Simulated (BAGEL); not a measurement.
**A workflow on BH2O2F (SMILES OB(O)F)**

We compute the energy (HF/cc-pVDZ), then a single-point energy (NEVPT2(2,2)/cc-pVDZ), then a single-point energy (CASPT2(2,2)/cc-pVDZ) of BH2O2F. 

The calculation is run with BAGEL 1.2.2.

1 further run of the same task is left out (set aside as unsound or not needed).

## (1) The structure to begin with

BH2O2F: 6 atoms, total charge 0, spin state singlet. SMILES: `OB(O)F`. Geometry: relaxed at PBE0-D4/def2-TZVP. This is one conformer, not always the lowest.

Bond lengths: O1–B2 1.360 Å, B2–O3 1.352 Å, B2–F4 1.333 Å, O1–H5 0.960 Å, O3–H6 0.960 Å. Angles: O1–B2–O3 121.6°, O1–B2–F4 120.5°, O3–B2–F4 117.9°, B2–O1–H5 113.1°, B2–O3–H6 112.5°.

## (2) A single-point energy at HF/cc-pVDZ (density fitting with svp-jkfit) (run 1)

File input.json:

```json
{ "bagel" : [

{
  "title" : "molecule",
  "basis" : "cc-pvdz.json",
  "df_basis" : "svp-jkfit",
  "angstrom" : true,
  "geometry" : [
    { "atom" : "O", "xyz" : [   -0.477488,    0.970965,   -0.208397 ] },
    { "atom" : "B", "xyz" : [   -0.023800,   -0.307500,   -0.106500 ] },
    { "atom" : "O", "xyz" : [    0.989400,   -0.635200,    0.726100 ] },
    { "atom" : "F", "xyz" : [   -0.573100,   -1.280600,   -0.833200 ] },
    { "atom" : "H", "xyz" : [   -1.198888,    1.066065,   -0.834297 ] },
    { "atom" : "H", "xyz" : [    1.326000,    0.122200,    1.210000 ] }
  ]
},
{ "title" : "hf" },
{ "title" : "print", "file" : "orbitals.molden", "orbitals" : true }

]}
```

The basis set cc-pVDZ is read from a file made from the Basis Set Exchange's data (not shown).

Run with:

```sh
BAGEL_NUM_THREADS=1 BAGEL input.json > input.out
```

Standard output:

```text
* using 1 threads per process

  ===============================================================
  ===============================================================

  *** Geometry ***

  { "atom" : "O", "xyz" : [     -0.902322,      1.834858,     -0.393813 ] },
  { "atom" : "B", "xyz" : [     -0.044975,     -0.581091,     -0.201256 ] },
  { "atom" : "O", "xyz" : [      1.869695,     -1.200354,      1.372130 ] },
  { "atom" : "F", "xyz" : [     -1.083002,     -2.419983,     -1.574520 ] },
  { "atom" : "H", "xyz" : [     -2.265570,      2.014571,     -1.576593 ] },
  { "atom" : "H", "xyz" : [      2.505777,      0.230925,      2.286569 ] },

  Number of auxiliary basis functions:      342

  Since a DF basis is specified, we compute 2- and 3-index integrals:
    o Being stored without compression. Storage requirement is 0.012 GB

  Number of basis functions:       66
  Number of electrons      :       32

    * METHOD: MOLECULE                             0.10

  *** RHF ***

  === Nuclear Repulsion ===
   114.4994807607

      * DIIS with orbital gradients will be used.

  === RHF iteration (cc-pvdz.json) ===
      0       -274.92339535          0.02301751           0.02
      1       -275.12621839          0.01442385           0.02
      2       -275.21052408          0.00135760           0.02
      3       -275.21137187          0.00024815           0.02
      4       -275.21139976          0.00007601           0.02
      5       -275.21140251          0.00002705           0.02
      6       -275.21140289          0.00000987           0.02
      7       -275.21140295          0.00000133           0.02
      8       -275.21140296          0.00000055           0.02
      9       -275.21140296          0.00000019           0.02
     10       -275.21140296          0.00000004           0.02
     11       -275.21140296          0.00000002           0.02
     12       -275.21140296          0.00000000           0.02
    * SCF iteration converged.

    * Permanent dipole moment:
           (    0.176329,    -0.791213,    -0.030684) a.u.

    * METHOD: HF                                   0.37

    * METHOD: PRINT                                0.01

  ===============================================================
```

It took 0.62 s on 1 thread of Arm Neoverse V1, shared host; peak memory 0.15 GiB.

## (3) The energy at NEVPT2(2,2)/cc-pVDZ (density fitting with svp-jkfit) (run 2)

File input.json:

```json
{ "bagel": [

{
  "title": "molecule",
  "basis": "cc-pvdz.json",
  "df_basis": "svp-jkfit",
  "angstrom": true,
  "geometry": [
    { "atom": "O", "xyz": [   -0.477488,    0.970965,   -0.208397 ] },
    { "atom": "B", "xyz": [   -0.023800,   -0.307500,   -0.106500 ] },
    { "atom": "O", "xyz": [    0.989400,   -0.635200,    0.726100 ] },
    { "atom": "F", "xyz": [   -0.573100,   -1.280600,   -0.833200 ] },
    { "atom": "H", "xyz": [   -1.198888,    1.066065,   -0.834297 ] },
    { "atom": "H", "xyz": [    1.326000,    0.122200,    1.210000 ] }
  ]
},
{ "title": "hf" },
{ "title": "casscf", "nstate": 1, "nact": 2, "nclosed": 15, "active": [6, 26], "maxiter": 200, "natocc": true },
{ "title": "nevpt2", "nstate": 1, "nact": 2, "nclosed": 15, "active": [6, 26], "maxiter": 200, "natocc": true, "ncore": 4 },
{ "title": "print", "file": "orbitals.molden", "orbitals": true }

]}
```

The basis set cc-pVDZ is read from a file made from the Basis Set Exchange's data (not shown).

Run with:

```sh
BAGEL_NUM_THREADS=1 BAGEL input.json > input.out
```

Standard output:

```text
* using 1 threads per process

  ===============================================================
  ===============================================================

  *** Geometry ***

  { "atom" : "O", "xyz" : [     -0.902322,      1.834858,     -0.393813 ] },
  { "atom" : "B", "xyz" : [     -0.044975,     -0.581091,     -0.201256 ] },
  { "atom" : "O", "xyz" : [      1.869695,     -1.200354,      1.372130 ] },
  { "atom" : "F", "xyz" : [     -1.083002,     -2.419983,     -1.574520 ] },
  { "atom" : "H", "xyz" : [     -2.265570,      2.014571,     -1.576593 ] },
  { "atom" : "H", "xyz" : [      2.505777,      0.230925,      2.286569 ] },

  Number of auxiliary basis functions:      342

  Since a DF basis is specified, we compute 2- and 3-index integrals:
    o Being stored without compression. Storage requirement is 0.012 GB

  Number of basis functions:       66
  Number of electrons      :       32

    * METHOD: MOLECULE                             0.10

  *** RHF ***

  === Nuclear Repulsion ===
   114.4994807607

      * DIIS with orbital gradients will be used.

  === RHF iteration (cc-pvdz.json) ===
      0       -274.92339535          0.02301751           0.02
      1       -275.12621839          0.01442385           0.02
      2       -275.21052408          0.00135760           0.02
      3       -275.21137187          0.00024815           0.02
      4       -275.21139976          0.00007601           0.02
      5       -275.21140251          0.00002705           0.02
      6       -275.21140289          0.00000987           0.02
      7       -275.21140295          0.00000133           0.02
      8       -275.21140296          0.00000055           0.02
      9       -275.21140296          0.00000019           0.02
     10       -275.21140296          0.00000004           0.02
     11       -275.21140296          0.00000002           0.02
     12       -275.21140296          0.00000000           0.02
    * SCF iteration converged.

    * Permanent dipole moment:
           (    0.176329,    -0.791213,    -0.030684) a.u.

    * METHOD: HF                                   0.36

  ---------------------------
      CASSCF calculation
  ---------------------------

    ==== Active orbitals : =====
         Orbital 6
         Orbital 26
    ============================

    * nstate   :      1
    * nclosed  :     15
    * nact     :      2
    * nvirt    :     49
  === CASSCF iteration (cc-pvdz.json) ===

    * Using the second-order algorithm

      0  0      -275.21151364     3.58e-05      0.01

      1  0      -275.21159732     3.23e-05      0.10

      2  0      -275.21751137     7.80e-04      0.12

      3  0      -275.22462707     4.43e-04      0.14

      4  0      -275.22514722     6.83e-04      0.14

      5  0      -275.22617987     1.55e-04      0.16

      6  0      -275.22621558     2.43e-05      0.19

      7  0      -275.22621584     8.94e-06      0.16

      8  0      -275.22621585     2.94e-06      0.20

      9  0      -275.22621585     9.23e-07      0.17

     10  0      -275.22621585     2.84e-07      0.20

     11  0      -275.22621585     8.70e-08      0.14

     12  0      -275.22621585     2.66e-08      0.14

     13  0      -275.22621585     8.11e-09      0.11

    * Second-order optimization converged. *

     guess   0:   closed 1.                   open ..

  === FCI iteration ===

      0  0      -275.21131197     9.94e-02      0.00
      1  0      -275.22621036     1.44e-03      0.00
      2  0 *    -275.22621585     7.66e-16      0.00

     * ci vector, state   0, <S^2> = 0.0000
       2.     0.9972034885
       .2    -0.0747342122

    * METHOD: CASSCF                               2.05

    * freezing 4 orbitals

  === DF-NEVPT2 calculation ===

    * 3-index integral transformation done
    * assembly done

      NEVPT2 correlation energy:   -0.6192138717      0.10

          (+0)     -0.5300752223
          (+0)'    -0.0405003539
          (+1)     -0.0080240193
          (+1)'    -0.0000000000
          (+2)     -0.0003380917
          (-1)     -0.0346515675
          (-1)'     0.0000000000
          (-2)     -0.0056246170

      NEVPT2 total energy:       -275.8454297228

    * METHOD: NEVPT2                               0.15

    * METHOD: PRINT                                0.01

  ===============================================================
```

Run time: 2.8 s. Hardware: 1 thread of Arm Neoverse V1, shared host; peak memory 0.15 GiB.

## (4) A single-point energy at CASPT2(2,2)/cc-pVDZ (density fitting with svp-jkfit) (run 3)

File calc.json:

```json
{ "bagel" : [

{
  "title" : "molecule",
  "basis" : "cc-pvdz.json",
  "df_basis" : "svp-jkfit",
  "angstrom" : "true",
  "geometry" : [
    { "atom" : "O", "xyz" : [      -0.477488,       0.970965,      -0.208397 ] },
    { "atom" : "B", "xyz" : [      -0.023800,      -0.307500,      -0.106500 ] },
    { "atom" : "O", "xyz" : [       0.989400,      -0.635200,       0.726100 ] },
    { "atom" : "F", "xyz" : [      -0.573100,      -1.280600,      -0.833200 ] },
    { "atom" : "H", "xyz" : [      -1.198888,       1.066065,      -0.834297 ] },
    { "atom" : "H", "xyz" : [       1.326000,       0.122200,       1.210000 ] }
  ]
},

{
  "title" : "hf"
},

{
  "title" : "casscf",
  "nstate" : 1,
  "nact" : 2,
  "nclosed" : 15,
  "active" : [6, 26],
  "maxiter" : 200,
  "natocc" : "true"
},

{
  "title" : "print",
  "file" : "orbitals.molden",
  "orbitals" : "true"
},

{
  "title" : "smith",
  "method" : "caspt2",
  "ms" : "true",
  "xms" : "true",
  "sssr" : "true",
  "shift" : 0.2,
  "shift_imag" : "true",
  "ncore" : 4
}

]}
```

The basis set cc-pVDZ is read from a file made from the Basis Set Exchange's data (not shown).

Run with:

```sh
BAGEL_NUM_THREADS=1 BAGEL calc.json > calc.out
```

Standard output:

```text
* using 1 threads per process

  ===============================================================
  ===============================================================

  *** Geometry ***

  { "atom" : "O", "xyz" : [     -0.902322,      1.834858,     -0.393813 ] },
  { "atom" : "B", "xyz" : [     -0.044975,     -0.581091,     -0.201256 ] },
  { "atom" : "O", "xyz" : [      1.869695,     -1.200354,      1.372130 ] },
  { "atom" : "F", "xyz" : [     -1.083002,     -2.419983,     -1.574520 ] },
  { "atom" : "H", "xyz" : [     -2.265570,      2.014571,     -1.576593 ] },
  { "atom" : "H", "xyz" : [      2.505777,      0.230925,      2.286569 ] },

  Number of auxiliary basis functions:      342

  Since a DF basis is specified, we compute 2- and 3-index integrals:
    o Being stored without compression. Storage requirement is 0.012 GB

  Number of basis functions:       66
  Number of electrons      :       32

    * METHOD: MOLECULE                             0.10

  *** RHF ***

  === Nuclear Repulsion ===
   114.4994807607

      * DIIS with orbital gradients will be used.

  === RHF iteration (cc-pvdz.json) ===
      0       -274.92339535          0.02301751           0.02
      1       -275.12621839          0.01442385           0.02
      2       -275.21052408          0.00135760           0.02
      3       -275.21137187          0.00024815           0.02
      4       -275.21139976          0.00007601           0.02
      5       -275.21140251          0.00002705           0.02
      6       -275.21140289          0.00000987           0.02
      7       -275.21140295          0.00000133           0.02
      8       -275.21140296          0.00000055           0.02
      9       -275.21140296          0.00000019           0.02
     10       -275.21140296          0.00000004           0.02
     11       -275.21140296          0.00000002           0.02
     12       -275.21140296          0.00000000           0.02
    * SCF iteration converged.

    * Permanent dipole moment:
           (    0.176329,    -0.791213,    -0.030684) a.u.

    * METHOD: HF                                   0.36

  ---------------------------
      CASSCF calculation
  ---------------------------

    ==== Active orbitals : =====
         Orbital 6
         Orbital 26
    ============================

    * nstate   :      1
    * nclosed  :     15
    * nact     :      2
    * nvirt    :     49
  === CASSCF iteration (cc-pvdz.json) ===

    * Using the second-order algorithm

      0  0      -275.21151364     3.58e-05      0.01

      1  0      -275.21159732     3.23e-05      0.10

      2  0      -275.21751137     7.80e-04      0.12

      3  0      -275.22462707     4.43e-04      0.14

      4  0      -275.22514722     6.83e-04      0.14

      5  0      -275.22617987     1.55e-04      0.15

      6  0      -275.22621558     2.43e-05      0.20

      7  0      -275.22621584     8.94e-06      0.17

      8  0      -275.22621585     2.94e-06      0.20

      9  0      -275.22621585     9.23e-07      0.17

     10  0      -275.22621585     2.84e-07      0.20

     11  0      -275.22621585     8.70e-08      0.14

     12  0      -275.22621585     2.66e-08      0.13

     13  0      -275.22621585     8.11e-09      0.11

    * Second-order optimization converged. *

     guess   0:   closed 1.                   open ..

  === FCI iteration ===

      0  0      -275.21131197     9.94e-02      0.00
      1  0      -275.22621036     1.44e-03      0.00
      2  0 *    -275.22621585     7.66e-16      0.00

     * ci vector, state   0, <S^2> = 0.0000
       2.     0.9972034885
       .2    -0.0747342122

    * METHOD: CASSCF                               2.02

    * METHOD: PRINT                                0.01

  === SMITH program ===

    * freezing 4 orbitals

    * Approximate memory requirement for SMITH calulation per MPI process:
      o Storage requirement for T-amplitude, lambda, and residual is 0.01 GB
      o Storage requirement for MO integrals is 0.00 GB
    * Calculating and saving rdm4f

    * Zeroth order energy : state  0       -1.6886038800

    * CASPT2 iteration is performed using orthogonal basis

      -------------------------------------------  CASPT2 iteration  ---------------------------------------------------
       #      aibj      arbs      arbi      airj      risj      airs      arst      rist         Etot      error   time
      ------------------------------------------------------------------------------------------------------------------

       0  -0.53114  -0.00659  -0.03551  -0.00927  -0.00045  -0.03546  -0.00000  -0.00000   -0.6184241  0.0032391   0.06
       1  -0.53174  -0.00670  -0.03581  -0.00953  -0.00050  -0.03664  -0.00000  -0.00000   -0.6209079  0.0005785   0.05
       2  -0.53181  -0.00670  -0.03578  -0.00955  -0.00050  -0.03669  -0.00000  -0.00000   -0.6210293  0.0001120   0.05
       3  -0.53180  -0.00670  -0.03577  -0.00953  -0.00050  -0.03672  -0.00000  -0.00000   -0.6210327  0.0000219   0.06
       4  -0.53180  -0.00670  -0.03577  -0.00953  -0.00050  -0.03672  -0.00000  -0.00000   -0.6210328  0.0000050   0.06
       5  -0.53180  -0.00670  -0.03577  -0.00953  -0.00050  -0.03672   0.00000  -0.00000   -0.6210329  0.0000011   0.06
       6  -0.53180  -0.00670  -0.03577  -0.00953  -0.00050  -0.03672   0.00000  -0.00000   -0.6210329  0.0000003   0.06

      ------------------------------------------------------------------------------------------------------------------

    * CASPT2 energy : state  0     -275.8489147378
        w/o shift correction       -275.8472487067
        reference weight              0.8698358794

    * METHOD: SMITH                                0.52

  ===============================================================
```

Wall time 3.3 s (1 thread of Arm Neoverse V1, shared host); peak memory 0.15 GiB.

## (5) What came out

| quantity | value |
| --- | --- |
| run 1, HF/cc-pVDZ: total energy | -275.21140 Eh |
| run 1, HF/cc-pVDZ: dipole moment | 2.06 D |
| run 1, HF/cc-pVDZ: HOMO energy | -13.98 eV |
| run 1, HF/cc-pVDZ: LUMO energy | 4.79 eV |
| run 1, HF/cc-pVDZ: HOMO–LUMO gap | 18.78 eV |
| run 2, NEVPT2(2,2)/cc-pVDZ: total energy | -275.84543 Eh |
| run 3, CASPT2(2,2)/cc-pVDZ: total energy | -275.84891 Eh |
